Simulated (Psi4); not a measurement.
# PBE/jun-cc-pVDZ (sweep point 2) run of CH3BF3Ge+ (SMILES [CH3][Ge+]([F])[B](F)F)

What is the vertical ionisation energy of CH3BF3Ge+ at PBE/jun-cc-pVDZ (sweep point 2)? 

Program for the calculation: Psi4 1.11.

**1. The molecule**

CH3BF3Ge+ has 9 atoms, charge +1, and is taken as a singlet. As SMILES, `[CH3][Ge+]([F])[B](F)F`. Geometry: a GFN2-xTB relaxation, a rough one for these elements and not checked as a minimum.

Bond lengths: C1–Ge2 2.003 Å, Ge2–F3 1.729 Å, Ge2–B4 2.228 Å, B4–F5 1.274 Å, B4–F6 1.276 Å, C1–H7 1.092 Å, C1–H8 1.097 Å, C1–H9 1.097 Å. Some angles: C1–Ge2–F3 103.8°, C1–Ge2–B4 154.9°, F3–Ge2–B4 101.3°, Ge2–B4–F5 115.3°, Ge2–B4–F6 119.5°, F5–B4–F6 125.2°, Ge2–C1–H7 111.8°, Ge2–C1–H8 107.1°, Ge2–C1–H9 107.2°, H7–C1–H8 110.9°.

**2. The energy at PBE/jun-cc-pVDZ (sweep point 2)**

calc.in

```
memory 1600 mb

molecule {
  1 1
  C     -1.827570    -0.232630    -0.019740
  Ge     0.127990     0.202360    -0.000590
  F      0.165210     1.931220    -0.020140
  B      2.303130    -0.280720     0.029180
  F      3.084040     0.724700     0.087070
  F      2.676590    -1.500590    -0.012720
  H     -2.003290    -1.308940    -0.075000
  H     -2.263930     0.280640    -0.885140
  H     -2.262170     0.183950     0.897070
  symmetry c1
}

set {
  basis                jun-cc-pVDZ
  puream               true
  scf_type             pk
  dft_radial_points    99
  dft_spherical_points 590
}

E, wfn = energy('pbe', return_wfn=True)
print_variables()
```

On the command line:

```
psi4 calc.in calc.out -n 1
```

calc.out:

```text
[...]
  Running in c1 symmetry.
[...]
  Nuclear repulsion =  431.116058451647575
[...]
  Multiplicity = 1
[...]
  Nalpha       = 36
  Nbeta        = 36
[...]
    Number of basis functions: 136
[...]
   @RKS iter   1: -2439.74443690583576   -2.91020e+00   9.34915e-03 DIIS/ADIIS
[...]
   @RKS iter  10: -2440.43652151662945   -1.54210e-07   6.17132e-07 DIIS
[...]
    Orbital Energies [Eh]
    ---------------------
    Doubly Occupied:
       1A   -397.395874     2A    -49.501687     3A    -44.118926
       4A    -44.115775     5A    -44.114235     6A    -24.524106
       7A    -24.523957     8A    -24.481950     9A    -10.131278
      10A     -6.869296    11A     -6.287405    12A     -4.509456
      13A     -4.501427    14A     -4.494292    15A     -1.416100
      16A     -1.406441    17A     -1.401089    18A     -1.400118
      19A     -1.395646    20A     -1.375605    21A     -1.353415
      22A     -1.267796    23A     -0.857129    24A     -0.744413
      25A     -0.715812    26A     -0.703190    27A     -0.661237
      28A     -0.653546    29A     -0.602723    30A     -0.589889
      31A     -0.587018    32A     -0.585702    33A     -0.572934
      34A     -0.564615    35A     -0.556999    36A     -0.496485
[...]
  @RKS Final Energy: -2440.43652151662945
   => Energetics <=
    Nuclear Repulsion Energy =            431.1160584516475751
    One-Electron Energy =               -4239.6589720952215430
    Two-Electron Energy =                1488.1033514817272589
    DFT Exchange-Correlation Energy =    -119.9969593547824473
    Empirical Dispersion Energy =           0.0000000000000000
    VV10 Nonlocal Energy =                  0.0000000000000000
    Total Energy =                      -2440.4365215166294547
[...]
 Multipole Moments:
 ------------------------------------------------------------------------------------
     Multipole            Electronic (a.u.)      Nuclear  (a.u.)        Total (a.u.)
 ------------------------------------------------------------------------------------
 L = 1.  Multiply by 2.5417464519 to convert [e a0] to [Debye]
 Dipole X            :          5.9085817           -7.2708893           -1.3623075
 Dipole Y            :          0.4582047           -1.5216615           -1.0634567
 Dipole Z            :          0.0664658           -0.0661785            0.0002873
 Magnitude           :                                                    1.7282425
[...]
```

It took 1.8 min on 1 thread of Intel Xeon Platinum 8259CL at 2.50GHz (Skylake/Cascade Lake), shared host; peak memory 1.2 GiB.

**3. Doublet [CH3BF3Ge]2+**

calc.inp

```
memory 1600 MB

molecule system {
  2 2
  C     -1.827570    -0.232630    -0.019740
  Ge     0.127990     0.202360    -0.000590
  F      0.165210     1.931220    -0.020140
  B      2.303130    -0.280720     0.029180
  F      3.084040     0.724700     0.087070
  F      2.676590    -1.500590    -0.012720
  H     -2.003290    -1.308940    -0.075000
  H     -2.263930     0.280640    -0.885140
  H     -2.262170     0.183950     0.897070
  symmetry c1
}

set globals {
  reference uks
  puream true
  scf_type pk
  dft_radial_points 99
  dft_spherical_points 590
  maxiter 100
}

result, w = energy("pbe/jun-cc-pVDZ", return_wfn=True)
```

On the command line:

```
psi4 -n 1 calc.inp calc.out
```

calc.out:

```text
[...]
  Running in c1 symmetry.
[...]
  Nuclear repulsion =  431.116058451647575
[...]
  Multiplicity = 2
[...]
  Nalpha       = 36
  Nbeta        = 35
[...]
    Number of basis functions: 136
[...]
   @UKS iter   1: -2438.98230757132524   -2.14807e+00   1.02559e-02 DIIS/ADIIS
[...]
   @UKS iter  13: -2439.82561537211723   -3.71797e-08   4.28920e-07 DIIS
[...]
   @S^2 Observed:                7.526808529E-01
[...]
    Orbital Energies [Eh]
    ---------------------
    Alpha Occupied:
       1A   -397.661456     2A    -49.765958     3A    -44.382791
       4A    -44.379968     5A    -44.379639     6A    -24.753315
       7A    -24.752119     8A    -24.741622     9A    -10.377536
      10A     -7.110794    11A     -6.551740    12A     -4.771485
      13A     -4.764196    14A     -4.762604    15A     -1.676512
      16A     -1.667343    17A     -1.667252    18A     -1.666431
      19A     -1.661809    20A     -1.596736    21A     -1.575434
      22A     -1.519897    23A     -1.097616    24A     -0.982074
      25A     -0.941542    26A     -0.921763    27A     -0.885914
      28A     -0.875051    29A     -0.828776    30A     -0.820888
      31A     -0.816779    32A     -0.814941    33A     -0.803857
      34A     -0.796374    35A     -0.791814    36A     -0.753246
[...]
  @UKS Final Energy: -2439.82561537211723
   => Energetics <=
    Nuclear Repulsion Energy =            431.1160584516475751
    One-Electron Energy =               -4221.9337631480557320
    Two-Electron Energy =                1470.6006489686060377
    DFT Exchange-Correlation Energy =    -119.6085596443149655
    Empirical Dispersion Energy =           0.0000000000000000
    VV10 Nonlocal Energy =                  0.0000000000000000
    Total Energy =                      -2439.8256153721172268
[...]
 Multipole Moments:
 ------------------------------------------------------------------------------------
     Multipole            Electronic (a.u.)      Nuclear  (a.u.)        Total (a.u.)
 ------------------------------------------------------------------------------------
 L = 1.  Multiply by 2.5417464519 to convert [e a0] to [Debye]
 Dipole X            :          5.0757819           -7.2708893           -2.1951074
 Dipole Y            :          0.2956670           -1.5216615           -1.2259944
 Dipole Z            :          0.0585360           -0.0661785           -0.0076424
 Magnitude           :                                                    2.5142827
[...]
```

Run time: 2.4 min. Hardware: 1 thread of Intel Xeon Platinum 8259CL at 2.50GHz (Skylake/Cascade Lake), shared host; peak memory 1.2 GiB.

**4. Results**

Level: PBE/jun-cc-pVDZ (sweep point 2).

| quantity | value |
| --- | --- |
| singlet CH3BF3Ge+: total energy | -2440.43652 Eh |
| singlet CH3BF3Ge+: HOMO energy | -13.51 eV |
| singlet CH3BF3Ge+: LUMO energy | -9.96 eV |
| singlet CH3BF3Ge+: HOMO–LUMO gap | 3.55 eV |
| doublet [CH3BF3Ge]2+: total energy | -2439.82562 Eh |
| doublet [CH3BF3Ge]2+: HOMO energy (highest over α and β) | -20.50 eV |
| doublet [CH3BF3Ge]2+: LUMO energy (lowest over α and β) | -19.72 eV |
| doublet [CH3BF3Ge]2+: ⟨S²⟩ | 0.753 |
| vertical ionisation energy (to the doublet dication) | 16.624 eV |

The vertical ionisation energy comes to 16.62 eV (383 kcal/mol). −ε(HOMO) before ionisation, 13.51 eV, is 3.11 eV below this ionisation energy.
